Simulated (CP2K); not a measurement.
# CH7FSi2 (SMILES F[SiH2]C[SiH3]) at revPBE-D3(BJ)/TZV2P-MOLOPT-PBE-GTH (core potential)

Aim: the energy change on altering one bond length of CH7FSi2 at revPBE-D3(BJ)/TZV2P-MOLOPT-PBE-GTH (core potential), from 2 runs. 

Program for the calculation: CP2K 2026.2.

4 further runs of the same task are left out: 3 that didn't finish, 1 set aside as unsound or not needed.

### Step 1. The system as given

The species is CH7FSi2 (11 atoms), meant as a singlet with charge 0. SMILES: `F[SiH2]C[SiH3]`. The shape is that of a PBE0-D4/def2-TZVP optimisation. This is one conformer, not always the lowest.

Bond lengths: F1–Si2 1.604 Å, Si2–C3 1.854 Å, C3–Si4 1.877 Å, Si2–H5 1.484 Å, Si2–H6 1.484 Å, C3–H7 1.097 Å, C3–H8 1.095 Å, Si4–H9 1.485 Å, Si4–H10 1.488 Å, Si4–H11 1.487 Å. Some angles: F1–Si2–C3 109.3°, Si2–C3–Si4 115.3°, F1–Si2–H5 107.5°, F1–Si2–H6 107.1°, C3–Si2–H5 110.7°, C3–Si2–H6 112.0°, Si2–C3–H7 107.4°, Si2–C3–H8 109.5°, Si4–C3–H7 108.3°, Si4–C3–H8 109.0°.

### Step 2. A single-point energy at revPBE-D3(BJ)/TZV2P-MOLOPT-PBE-GTH (core potential)

File molecule.xyz:

```xyz
11

F     -1.629100     1.667400     0.202000
Si    -0.069200     1.498400     0.534400
C      0.349200    -0.305900     0.605500
Si    -0.157200    -1.306900    -0.899700
H      0.694000     2.172900    -0.545000
H      0.175700     2.177500     1.831400
H      1.437100    -0.385200     0.722600
H     -0.101300    -0.751100     1.498900
H     -1.636400    -1.388400    -0.995700
H      0.369900    -0.665700    -2.134100
H      0.392600    -2.686000    -0.812200
```

File molecule.inp:

```
&GLOBAL
 PROJECT molecule
 RUN_TYPE ENERGY
 PRINT_LEVEL MEDIUM
&END GLOBAL
&FORCE_EVAL
 METHOD QS
 &DFT
  BASIS_SET_FILE_NAME BASIS_MOLOPT_UZH
  POTENTIAL_FILE_NAME POTENTIAL_UZH
  CHARGE 0
  MULTIPLICITY 1
  &QS
   METHOD GPW
   EPS_DEFAULT 1.0E-10
  &END QS
  ! real-space grids
  &MGRID
   CUTOFF 400
   REL_CUTOFF 50
   NGRIDS 4
  &END MGRID
  ! isolated system
  &POISSON
   PERIODIC NONE
   POISSON_SOLVER MULTIPOLE
  &END POISSON
  ! SCF settings
  &SCF
   SCF_GUESS ATOMIC
   EPS_SCF 1.0E-06
   MAX_SCF 150
   ADDED_MOS 3
   &DIAGONALIZATION
    ALGORITHM STANDARD
   &END DIAGONALIZATION
   &MIXING
    METHOD BROYDEN_MIXING
    ALPHA 0.3
    NBUFFER 8
   &END MIXING
  &END SCF
  ! functional
  &XC
   &XC_FUNCTIONAL
    &PBE
     PARAMETRIZATION REVPBE
    &END PBE
   &END XC_FUNCTIONAL
   &VDW_POTENTIAL
    POTENTIAL_TYPE PAIR_POTENTIAL
    &PAIR_POTENTIAL
     TYPE DFTD3(BJ)
     PARAMETER_FILE_NAME dftd3.dat
     REFERENCE_FUNCTIONAL revPBE
     R_CUTOFF 15
    &END PAIR_POTENTIAL
   &END VDW_POTENTIAL
  &END XC
  ! extra output
  &PRINT
   &MOMENTS
    PERIODIC F
    REFERENCE COM
    MAX_MOMENT 1
   &END MOMENTS
   &MO ON
    ENERGIES T
    OCCUPATION_NUMBERS T
    NDIGITS 6
    &EACH
     QS_SCF 0
    &END EACH
    ADD_LAST NUMERIC
   &END MO
   &HIRSHFELD OFF
   &END HIRSHFELD
  &END PRINT
 &END DFT
 ! structure
 &SUBSYS
  ! vacuum box
  &CELL
   ABC [angstrom] 10.1 11.9 11
   PERIODIC NONE
  &END CELL
  &TOPOLOGY
   COORD_FILE_NAME molecule.xyz
   COORD_FILE_FORMAT XYZ
   &CENTER_COORDINATES
   &END CENTER_COORDINATES
  &END TOPOLOGY
  &KIND F
   BASIS_SET TZV2P-MOLOPT-PBE-GTH-q7
   POTENTIAL GTH-PBE-q7
  &END KIND
  &KIND Si
   BASIS_SET TZV2P-MOLOPT-PBE-GTH-q4
   POTENTIAL GTH-PBE-q4
  &END KIND
  &KIND C
   BASIS_SET TZV2P-MOLOPT-PBE-GTH-q4
   POTENTIAL GTH-PBE-q4
  &END KIND
  &KIND H
   BASIS_SET TZV2P-MOLOPT-PBE-GTH-q1
   POTENTIAL GTH-PBE-q1
  &END KIND
 &END SUBSYS
&END FORCE_EVAL
```

Launch:

```bash
$ OMP_NUM_THREADS=1 cp2k.psmp molecule.inp > molecule.out
```

Standard output, shortened:

```text
CP2K| version string:                                       CP2K version 2026.2
[...]
 GLOBAL| Method name                                                        CP2K
[...]
 GLOBAL| Run type                                                         ENERGY
[...]
 DFT| Spin restricted Kohn-Sham (RKS) calculation                            RKS
 DFT| Multiplicity                                                             1
[...]
 DFT| Charge                                                                   0
[...]
 FUNCTIONAL| PBE:
[...]
 QS| Method:                                                                 GPW
[...]
 QS| Density cutoff [a.u.]:                                                200.0
[...]
 QS| Relative density cutoff [a.u.]:                                        25.0
[...]
                             - Atoms:                                         11
[...]
                             - Spherical basis functions:                    214
[...]
 Number of electrons:                                                         26
[...]
     1 NoMix/Diag. 0.30E+00    1.9     0.81066968       -41.4658193142 -4.15E+01
[...]
    24 Broy./Diag. 0.30E+00    2.4     0.00000044       -42.0698936722  8.93E-07
  *** SCF run converged in    24 steps ***
[...]
  Overlap energy of the core charge distribution:               0.00000059914240
  Self energy of the core charge distribution:               -108.04591249803529
  Core Hamiltonian energy:                                     30.32261376729358
  Hartree energy:                                              47.10667833997432
  Exchange-correlation energy:                                -11.43247705043202
  Dispersion energy:                                           -0.02079683018534
  Total energy:                                               -42.06989367224234
[...]
                     Mulliken Population Analysis
 #  Atom  Element  Kind  Atomic population                           Net charge
       1     F        1          7.384572                             -0.384572
       2     Si       2          3.353830                              0.646170
       3     C        3          4.105786                             -0.105786
       4     Si       2          3.636563                              0.363437
       5     H        4          1.099951                             -0.099951
       6     H        4          1.100495                             -0.100495
       7     H        4          1.023100                             -0.023100
       8     H        4          1.013598                             -0.013598
       9     H        4          1.087615                             -0.087615
      10     H        4          1.097985                             -0.097985
      11     H        4          1.096503                             -0.096503
 # Total charge                             26.000000                  0.000000
[...]
  Dipole moment [Debye]
    X=  0.1473514E+01 Y= -0.6464961E+00 Z=  0.8526405E+00  Total=      1.8210427
 ENERGY| Total FORCE_EVAL ( QS ) energy [hartree]            -42.069893672242344
[...]
```

Wall time 56 s (1 thread of Arm Neoverse V1, shared host); peak memory 1.7 GiB.

### Step 3. The distorted shape at the same level

File mol.inp:

```
&global
 project mol
 run_type ENERGY
 print_level MEDIUM
&end global

&force_eval
 method QUICKSTEP
 &dft
  basis_set_file_name BASIS_MOLOPT_UZH
  potential_file_name POTENTIAL_UZH
  charge 0
  multiplicity 1
  &qs
   method GPW
   eps_default 1.0E-10
  &end qs
  &mgrid
   cutoff 400
   rel_cutoff 50
   ngrids 4
  &end mgrid
  # isolated system
  &poisson
   periodic NONE
   poisson_solver MULTIPOLE
  &end poisson
  # self-consistent field
  &scf
   scf_guess ATOMIC
   eps_scf 1.0E-06
   max_scf 80
   added_mos 3
   &diagonalization
    algorithm STANDARD
   &end diagonalization
   &mixing
    method BROYDEN_MIXING
    alpha 0.3
    nbuffer 8
   &end mixing
  &end scf
  # exchange and correlation
  &xc
   &xc_functional
    &pbe
     parametrization REVPBE
    &end pbe
   &end xc_functional
   &vdw_potential
    potential_type PAIR_POTENTIAL
    &pair_potential
     type DFTD3(BJ)
     parameter_file_name dftd3.dat
     reference_functional revPBE
     r_cutoff 15
    &end pair_potential
   &end vdw_potential
  &end xc
  &print
   &moments
    periodic F
    reference COM
    max_moment 1
   &end moments
   &mo ON
    energies T
    occupation_numbers T
    ndigits 6
    &each
     qs_scf 0
    &end each
    add_last NUMERIC
   &end mo
   &hirshfeld OFF
   &end hirshfeld
  &end print
 &end dft
 # atoms, cell and kinds
 &subsys
  # box in angstrom
  &cell
   abc [angstrom] 10.6 14 10.9
   periodic NONE
  &end cell
  &coord
   SCALED T
   F    0.33168481   0.71458825   0.52850367
   Si   0.47884519   0.70251682   0.55899908
   C    0.56568311   0.41898318   0.57334954
   Si   0.51790953   0.34748318   0.43525780
   H    0.55084519   0.75069539   0.45997156
   H    0.50194896   0.75102396   0.67798991
   H    0.66831519   0.41331889   0.58409266
   H    0.52318311   0.38718318   0.65531284
   H    0.37836236   0.34166175   0.42645046
   H    0.56763594   0.39328318   0.32201009
   H    0.56977745   0.24897604   0.44328532
  &end coord
  &kind F
   basis_set TZV2P-MOLOPT-PBE-GTH-q7
   potential GTH-PBE-q7
  &end kind
  &kind Si
   basis_set TZV2P-MOLOPT-PBE-GTH-q4
   potential GTH-PBE-q4
  &end kind
  &kind C
   basis_set TZV2P-MOLOPT-PBE-GTH-q4
   potential GTH-PBE-q4
  &end kind
  &kind H
   basis_set TZV2P-MOLOPT-PBE-GTH-q1
   potential GTH-PBE-q1
  &end kind
 &end subsys
&end force_eval
```

Launch:

```bash
$ OMP_NUM_THREADS=1 cp2k.psmp -i mol.inp > mol.out 2>&1
```

Standard output, shortened:

```text
CP2K| version string:                                       CP2K version 2026.2
[...]
 GLOBAL| Method name                                                        CP2K
[...]
 GLOBAL| Run type                                                         ENERGY
[...]
 DFT| Spin restricted Kohn-Sham (RKS) calculation                            RKS
 DFT| Multiplicity                                                             1
[...]
 DFT| Charge                                                                   0
[...]
 FUNCTIONAL| PBE:
[...]
 QS| Method:                                                                 GPW
[...]
 QS| Density cutoff [a.u.]:                                                200.0
[...]
 QS| Relative density cutoff [a.u.]:                                        25.0
[...]
                             - Atoms:                                         11
[...]
                             - Spherical basis functions:                    214
[...]
 Number of electrons:                                                         26
[...]
     1 NoMix/Diag. 0.30E+00    2.4     0.82934975       -41.2597924113 -4.13E+01
[...]
    27 Broy./Diag. 0.30E+00    3.1     0.00000060       -41.8997597635  2.57E-07
  *** SCF run converged in    27 steps ***
[...]
  Overlap energy of the core charge distribution:               0.00000059786190
  Self energy of the core charge distribution:               -108.04591249803529
  Core Hamiltonian energy:                                     29.98655839688347
  Hartree energy:                                              47.41090967089941
  Exchange-correlation energy:                                -11.23627623642837
  Dispersion energy:                                           -0.01503969469893
  Total energy:                                               -41.89975976351779
[...]
  Dipole moment [Debye]
    X=  0.1156320E+01 Y=  0.1033167E+01 Z=  0.7661879E+00  Total=      1.7296110
 ENERGY| Total FORCE_EVAL ( QS ) energy [hartree]            -41.899759763517793
[...]
```

Run time: 80 s. Hardware: 1 thread of Arm Neoverse V1, shared host; peak memory 2.2 GiB.

### Step 4. Summary of results

Level: revPBE-D3(BJ)/TZV2P-MOLOPT-PBE-GTH (core potential).

```
                                                          quantity          value
                                         first shape: total energy   -42.06989 Eh
                                        first shape: dipole moment         1.82 D
                                          first shape: HOMO energy       -7.58 eV
                                          first shape: LUMO energy       -0.62 eV
                                        first shape: HOMO–LUMO gap        6.95 eV
                                    first shape: dispersion energy  -54.60 kJ/mol
                                     distorted shape: total energy   -41.89976 Eh
                                    distorted shape: dipole moment         1.73 D
                                      distorted shape: HOMO energy       -5.36 eV
                                      distorted shape: LUMO energy       -4.59 eV
                                    distorted shape: HOMO–LUMO gap        0.78 eV
                                distorted shape: dispersion energy  -39.49 kJ/mol
energy change with the Si2–C3 bond stretched from 1.854 to 4.078 Å       4.630 eV
```

What this shows: One bond (distorted shape) is far stretched, which a spin-restricted single reference describes badly; a broken-symmetry solution may lie lower. With the Si2–C3 bond stretched from 1.854 to 4.078 Å the energy rises by 4.63 eV (107 kcal/mol). The first shape isn't relaxed at this level, so the change isn't measured from a minimum. A restricted reference can't describe the breaking bond well at this length.
